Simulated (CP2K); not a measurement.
**SiH2SF2 (SMILES F[SiH](F)S): MNDO**

What is the vertical electron affinity of SiH2SF2 at MNDO? 

The calculation is run with CP2K 2026.2.

4 further runs of the same task are left out: 2 that didn't finish, 2 set aside as unsound or not needed.

### Step 1. The molecule

SiH2SF2: 6 atoms, total charge 0, spin state singlet. As SMILES, `F[SiH](F)S`. Geometry: relaxed at PBE0-D4/def2-TZVP. This is one conformer, not always the lowest.

Bond lengths: F1–Si2 1.585 Å, Si2–F3 1.585 Å, Si2–S4 2.104 Å, Si2–H5 1.470 Å, S4–H6 1.346 Å. Angles: F1–Si2–F3 105.3°, F1–Si2–S4 111.3°, F3–Si2–S4 111.3°, F1–Si2–H5 109.7°, F3–Si2–H5 109.7°, S4–Si2–H5 109.4°, Si2–S4–H6 93.3°.

### Step 2. The energy at MNDO

The input, mol.inp:

```
&GLOBAL
 PROJECT_NAME mol
 RUN_TYPE ENERGY
 PRINT_LEVEL MEDIUM
&END GLOBAL
&FORCE_EVAL
 METHOD QUICKSTEP
 &DFT
  &QS
   METHOD MNDO
   EPS_DEFAULT 1.0E-10
   &SE
    &COULOMB
     CUTOFF [angstrom] 50
     RC_RANGE [angstrom] 0
    &END COULOMB
    &EXCHANGE
     CUTOFF [angstrom] 50
     RC_RANGE [angstrom] 0
    &END EXCHANGE
   &END SE
  &END QS
  &POISSON
   PERIODIC NONE
   POISSON_SOLVER ANALYTIC
  &END POISSON
  &SCF
   SCF_GUESS ATOMIC
   EPS_SCF 1.0E-06
   MAX_SCF 100
   &DIAGONALIZATION
    ALGORITHM STANDARD
   &END DIAGONALIZATION
   &MIXING
    METHOD DIRECT_P_MIXING
    ALPHA 0.4
   &END MIXING
  &END SCF
  &PRINT
   &MOMENTS
    PERIODIC F
    REFERENCE COM
    MAX_MOMENT 1
   &END MOMENTS
   &MO ON
    ENERGIES T
    OCCUPATION_NUMBERS T
    NDIGITS 6
    &EACH
     QS_SCF 0
    &END EACH
    ADD_LAST NUMERIC
   &END MO
   &HIRSHFELD OFF
   &END HIRSHFELD
  &END PRINT
 &END DFT
 &SUBSYS
  &CELL
   ABC 19.5 19 18.2
   PERIODIC NONE
  &END CELL
  &COORD
   F      9.318600     7.981850    10.202650
   Si    10.122000     9.176650     9.540150
   F     10.200200     8.822350     7.997350
   S      9.153600    11.018150     9.854850
   H     11.477800     9.236150    10.104850
   H      8.022200    10.614250     9.248350
  &END COORD
 &END SUBSYS
&END FORCE_EVAL
```

On the command line:

```sh
$ OMP_NUM_THREADS=1 cp2k.psmp mol.inp > mol.out
```

The log of the run:

```text
CP2K| version string:                                       CP2K version 2026.2
[...]
 GLOBAL| Method name                                                        CP2K
[...]
 GLOBAL| Run type                                                         ENERGY
[...]
                             - Atoms:                                          6
[...]
                             - Spherical basis functions:                     18
[...]
 Number of electrons:                                                         26
[...]
     1 P_Mix/Diag. 0.40E+00    0.0     0.76158642       -44.4657474969 -4.45E+01
[...]
    17 DIIS/Diag.  0.14E-06    0.0     0.00000021       -48.0587020811 -6.37E-12
  *** SCF run converged in    17 steps ***
  Core-core repulsion energy [eV]:                           1481.66807202127779
  Core Hamiltonian energy [eV]:                             -2227.33555399240640
  Two-electron integral energy [eV]:                        -1124.15261601309771
  Electronic energy [eV]:                                   -2789.41186199895492
  Total energy [eV]:                                        -1307.74378997767735
  Atomic reference energy [eV]:                              1299.76854566798011
  Heat of formation [kcal/mol]:                              -183.91351744628986
[...]
 SE_DIPOLE| Moment [Debye]         -0.52859446       0.46670478      -0.03314396
 SE_DIPOLE| Derivative [a.u.]       0.00000000       0.00000000       0.00000000
 ENERGY| Total FORCE_EVAL ( QS ) energy [hartree]            -48.058702081136175
[...]
```

It took 0.26 s on 1 thread of Arm Neoverse V1, shared host.

### Step 3. The doublet anion at the same level

The input, gas.inp:

```
&FORCE_EVAL
  METHOD QS
  &DFT
    CHARGE -1
    MULTIPLICITY 2
    UKS T
    &QS
      METHOD MNDO
      EPS_DEFAULT 1.0E-10
      &SE
        &COULOMB
          CUTOFF [angstrom] 50
          RC_RANGE [angstrom] 0
        &END COULOMB
        &EXCHANGE
          CUTOFF [angstrom] 50
          RC_RANGE [angstrom] 0
        &END EXCHANGE
      &END SE
    &END QS
    ! cluster boundary conditions
    &POISSON
      PERIODIC NONE
      POISSON_SOLVER ANALYTIC
    &END POISSON
    &SCF
      SCF_GUESS ATOMIC
      EPS_SCF 1.0E-06
      MAX_SCF 150
      ADDED_MOS 2
      &DIAGONALIZATION
        ALGORITHM STANDARD
      &END DIAGONALIZATION
      &MIXING
        METHOD DIRECT_P_MIXING
        ALPHA 0.4
      &END MIXING
    &END SCF
    &PRINT
      &MOMENTS
        PERIODIC F
        REFERENCE COM
        MAX_MOMENT 1
      &END MOMENTS
      &MO ON
        ENERGIES T
        OCCUPATION_NUMBERS T
        NDIGITS 6
        &EACH
          QS_SCF 0
        &END EACH
        ADD_LAST NUMERIC
      &END MO
      &HIRSHFELD OFF
      &END HIRSHFELD
    &END PRINT
  &END DFT
  &SUBSYS
    &CELL
      ABC [angstrom] 19.5 19 18.2
      PERIODIC NONE
    &END CELL
    &COORD
      F      9.318600     7.981850    10.202650
      Si    10.122000     9.176650     9.540150
      F     10.200200     8.822350     7.997350
      S      9.153600    11.018150     9.854850
      H     11.477800     9.236150    10.104850
      H      8.022200    10.614250     9.248350
    &END COORD
  &END SUBSYS
&END FORCE_EVAL
&GLOBAL
  PROJECT gas
  RUN_TYPE ENERGY
  PRINT_LEVEL MEDIUM
&END GLOBAL
```

On the command line:

```sh
$ OMP_NUM_THREADS=1 cp2k.psmp -i gas.inp -o gas.out
```

The log of the run:

```text
CP2K| version string:                                       CP2K version 2026.2
[...]
 GLOBAL| Method name                                                        CP2K
[...]
 GLOBAL| Run type                                                         ENERGY
[...]
                             - Atoms:                                          6
[...]
                             - Spherical basis functions:                     18
[...]
 Number of electrons:                                                         14
[...]
     1 P_Mix/Diag. 0.40E+00    0.0     0.40454064       -44.8505861664 -4.49E+01
[...]
    30 DIIS/Diag.  0.21E-06    0.0     0.00000080       -48.0731099824 -5.27E-12
  *** SCF run converged in    30 steps ***
  Core-core repulsion energy [eV]:                           1481.66807202127779
  Core Hamiltonian energy [eV]:                             -2260.92435802322780
  Two-electron integral energy [eV]:                        -1057.75912581314310
  Electronic energy [eV]:                                   -2789.80392092979946
  Total energy [eV]:                                        -1308.13584890852144
  Atomic reference energy [eV]:                              1299.76854566798011
  Heat of formation [kcal/mol]:                              -192.95461189026770
[...]
 SE_DIPOLE| Moment [Debye]         -0.43286096       2.76912202       0.88255118
 SE_DIPOLE| Derivative [a.u.]       0.00000000       0.00000000       0.00000000
 ENERGY| Total FORCE_EVAL ( QS ) energy [hartree]            -48.073109982362766
[...]
```

It took 0.32 s on 1 thread of Arm Neoverse V1, shared host.

### Step 4. Results

At MNDO:

```
                                         quantity            value
                    singlet SiH2SF2: total energy     -48.05870 Eh
                   singlet SiH2SF2: dipole moment           0.71 D
                     singlet SiH2SF2: HOMO energy        -10.58 eV
               singlet SiH2SF2: heat of formation  -183.9 kcal/mol
                      doublet anion: total energy     -48.07311 Eh
doublet anion: HOMO energy (highest over α and β)         -0.56 eV
 doublet anion: LUMO energy (lowest over α and β)          7.23 eV
                 doublet anion: heat of formation  -193.0 kcal/mol
vertical electron affinity (to the doublet anion)         0.392 eV
```

At fixed nuclei the extra electron is bound by 0.39 eV (9.0 kcal/mol). A minimal valence basis can't be trusted even for the sign of an electron affinity.
